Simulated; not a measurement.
# Na4Er: from a guess to a relaxed structure, part 2 of 2

Where does this trial cell of Na4Er go when cell and atoms are let free?

DFT PBE, scalar-relativistic, plane waves, PAW; 4f electrons in the core of a trivalent norm-conserving potential. The steps go on from the part before.

## 4. Full relaxation

The end of the coarse run is made exact in the group found at a tolerance of 0.06 Å and reduced to its primitive cell.

input.yaml reads:

```yaml
crystal:
  lattice:
    - [5.6266016043, 0.0, 0.0]
    - [0.0, 5.6266016043, 0.0]
    - [0.0, 0.0, 5.6266016043]
  atoms:
    - { symbol: Na, position: [0.5, 0.5, 0.5] }
    - { symbol: Na, position: [0.0, 0.5, 0.5] }
    - { symbol: Na, position: [0.5, 0.0, 0.5] }
    - { symbol: Na, position: [0.5, 0.5, 0.0] }
    - { symbol: Er, position: [0.0, 0.0, 0.0] }
basis:
  ecutwfc: 770
kpoints:
  mp_grid: { grid: [8, 8, 8] }
hamiltonian:
  xc: pbe
  pseudopotentials:
    kind: paw
    paw: { Er: "pseudopotentials/pbe/nc/lanthanide_3plus/Er.nc.paw" }
scf:
  occupations: { method: gaussian, width: 0.1 }
output:
  forces: true
  stress: true
  eigenvalues: true
relax:
  adjacent_minimum: "off"
  f_tol: 0.01
  max_steps: 80
  cell: { stress_tol: 0.05 }
```

On the command line:

```sh
$ dft run input.yaml --threads 1 --pin off --max-ram 2560MiB --backend cpu --events-out ev --progress --plain --runs-dir out
```

Standard output (excerpt; [...] marks lines left out):

```text
Warning: RAYON_NUM_THREADS=1 ignored (pool sized by the plan → 1); use --threads N
Er: read from a norm-conserving record beside PAW files; such a site has no one-centre terms, and under a hybrid no exact exchange with its core (scaled_semilocal), whatever hamiltonian.pseudopotentials.frozen_core_exchange says
[...]
Pseudopotentials: kind: paw
Pseudopotential: Na, paw, valence charge 9, recommended cutoff 420 eV (normal), Na.paw
Pseudopotential: Er, nc, valence charge 11, recommended cutoff 761.918815 eV (normal), <dir>
Functional definition: PBE
[...]
Crystal: 5 atoms, lattice volume = 178.131 Å³
Basis set: ecut = 770 eV, 8709 PW (Γ), exchange–correlation on 108×108×108 points (8 copies of the dense FFT grid, shifted against one another)
Bands: 29, of which v1, the nominal top of the filled ones, is band 24 counted from 1 (23 counted from 0)
Symmetry: 48 space group operations
[...]
       -0.000000      -0.000000       0.001727
  P = ⅓ Tr σ = 0.0017 GPa (0.017 kbar)
--- Band table (eV; the first three rows and the last of 35) ---
[...]
--- Relaxed structure (3 steps of the walk, 3 accepted, 1 SCFs on fresh bases) ---
  F+E_penalty+E_count = -7171.32414821 eV   max|allowed force component| = 7.321e-29 eV/Å   (the final SCF, on the basis selected at the relaxed cell)
  cell:  # Å, volume = 180.3877 Å³
    - [5.6502668119292085, 1.1234591342258874e-34, 3.209883240645393e-35]
    - [-4.012354050806741e-33, 5.6502668119292085, 0.0]
    - [3.209883240645393e-35, 0.0, 5.6502668119292085]
  atoms:
    - { symbol: Na, position: [0.5000000000000001, 0.5000000000000001, 0.5000000000000001] }
    - { symbol: Na, position: [-4.278626105669838e-37, 0.5000000000000001, 0.5000000000000001] }
    - { symbol: Na, position: [0.5000000000000001, -7.487595622826807e-36, 0.5000000000000001] }
    - { symbol: Na, position: [0.5000000000000001, 0.5000000000000001, 1.4262086895815448e-36] }
    - { symbol: Er, position: [-2.2534097301969948e-35, 2.2462786863499447e-35, -2.8524173783993408e-36] }
```

It took 2.9 min on 1 thread of Intel Xeon at 2.50GHz (Skylake/Cascade Lake), shared host; peak memory 0.71 GiB.

The steps of the relaxation:

```
step  E - E(step 1) (eV/cell)  largest force component (eV/Å)  pressure (GPa)  volume (Å³)
   1                   0.0000                          0.0000            0.13       178.13
   2                  -0.0004                          0.0000            0.09       178.71
   3                  -0.0009                          0.0000            0.00       180.39
   4                  -0.0009                          0.0000            0.00       180.39
```

Step 1 is the start. Step 4 repeats the geometry before it on a plane-wave basis chosen anew for that cell, so its energy need not be comparable with the rows above.

|  | before | after | change |
| --- | --- | --- | --- |
| a (Å) | 5.627 | 5.650 | +0.4 % |
| b (Å) | 5.627 | 5.650 | +0.4 % |
| c (Å) | 5.627 | 5.650 | +0.4 % |
| volume (Å³/atom) | 35.63 | 36.08 | +1.3 % |
| shortest distance (Å) | 2.813 | 2.825 | +0.4 % |
| space group (0.01 Å) | Pm-3m | Pm-3m | same |

The run keeps the 48 symmetry operations of the start, so it could not have lowered the symmetry.

## 5. Changed: mp_grid.grid [12, 12, 12], preconditioner resta, ecutwfc left out

input.yaml reads:

```yaml
crystal:
  lattice:
    - [5.6502668119, 0.0, 0.0]
    - [0.0, 5.6502668119, 0.0]
    - [0.0, 0.0, 5.6502668119]
  atoms:
    - { symbol: Na, position: [0.5, 0.5, 0.5] }
    - { symbol: Na, position: [0.0, 0.5, 0.5] }
    - { symbol: Na, position: [0.5, 0.0, 0.5] }
    - { symbol: Na, position: [0.5, 0.5, 0.0] }
    - { symbol: Er, position: [0.0, 0.0, 0.0] }
kpoints:
  mp_grid: { grid: [12, 12, 12] }
hamiltonian:
  xc: pbe
  pseudopotentials:
    kind: paw
    paw: { Er: "pseudopotentials/pbe/nc/lanthanide_3plus/Er.nc.paw" }
scf:
  occupations: { method: gaussian, width: 0.1 }
  mixing: { preconditioner: resta }
output:
  forces: true
  eigenvalues: true
  stress: true
```

On the command line:

```sh
$ dft run input.yaml --threads 1 --pin off --max-ram 2560MiB --backend cpu --events-out ev --progress --plain --runs-dir out
```

Standard output (excerpt; [...] marks lines left out):

```text
Warning: RAYON_NUM_THREADS=1 ignored (pool sized by the plan → 1); use --threads N
Er: read from a norm-conserving record beside PAW files; such a site has no one-centre terms, and under a hybrid no exact exchange with its core (scaled_semilocal), whatever hamiltonian.pseudopotentials.frozen_core_exchange says
[...]
[... 4 set-up lines as earlier in the session ...]
[...]
Crystal: 5 atoms, lattice volume = 180.388 Å³
Basis set: ecut = 761.918815 eV, 8601 PW (Γ), exchange–correlation on 108×108×108 points (8 copies of the dense FFT grid, shifted against one another)
Bands: 29, of which v1, the nominal top of the filled ones, is band 24 counted from 1 (23 counted from 0)
[... 1 set-up line as earlier in the session ...]
[...]
SCF iter  10: F=-7171.323037 eV  HF=-7171.323037 eV  |F-HF|=6.80e-10  |Δ(HF+E_count)|=   1.60e-9  Δρ=6.81e-7  dr2=9.86e-10  ethr=2.16e-11  ⟨swp⟩=2.7  Hψ=9150  notcnv=0
[...]
SCF converged after 10 iterations
Free energy (F): -7171.323037 eV
[...]
E sigma→0 (E₀):  -7171.310630 eV
Entropy (-TS):   -0.024813 eV (-4.963 meV/atom)
Fermi energy:    3.244557 eV
[...]
--- Forces (eV/Å), atoms counted from 1 ---
  atom   1  Na     0.00000000    -0.00000000    -0.00000000
  atom   2  Na     0.00000000     0.00000000     0.00000000
  atom   3  Na     0.00000000    -0.00000000     0.00000000
  atom   4  Na     0.00000000     0.00000000     0.00000000
  atom   5  Er    -0.00000000     0.00000000    -0.00000000
[...]
--- Stress (GPa, compression-positive) ---
       -0.005970       0.000000       0.000000
        0.000000      -0.005970       0.000000
        0.000000       0.000000      -0.005970
  P = ⅓ Tr σ = -0.0060 GPa (-0.060 kbar)
--- Band table (eV; the first three rows and the last of 84) ---
[...]
```

It took 1.9 min on 1 thread of Intel Xeon at 2.50GHz (Skylake/Cascade Lake), shared host; peak memory 0.98 GiB.

| run | ending | energy change | pressure (GPa) | gap (eV) | force (eV/Å) | cycles | time |
| --- | --- | --- | --- | --- | --- | --- | --- |
| step 4 | converged | 0 | 0.0 | 0.00 | 0.00 | - | 2.9 min |
| variant | converged | +0.2 meV/atom | 0.0 | 0.00 | 0.00 | 10 | 1.9 min |

Changing the k-point mesh, mixing and cutoff leaves the energy as it was (+0.2 meV/atom).

## 6. Results

What follows sums up all 2 parts. Changes of volume or cell count from the first structure of part 1.

| quantity | value |
| --- | --- |
| symmetry at the end (tolerance 0.05 Å) | space group Pm-3m (No. 221) |
| conventional cell | a = 5.650 Å, b = 5.650 Å, c = 5.650 Å, α = 90.00°, β = 90.00°, γ = 90.00° |
| volume | 36.08 Å³/atom |
| energy over the elements | +0.55 eV/atom |
| gap on the mesh | none (metal) |

The space group Pm-3m (No. 221) is kept, and the volume per atom grows by 81.6 % from the first guess. The formation energy is positive, so the separate elements lie lower. No finished test with a distortion of lower symmetry is shown, so the end may be a saddle point. The runs treat Er without spin-orbit coupling. The lanthanide's 4f electrons sit in the core of its potential, so it is trivalent by construction and shows no f bands or moments.

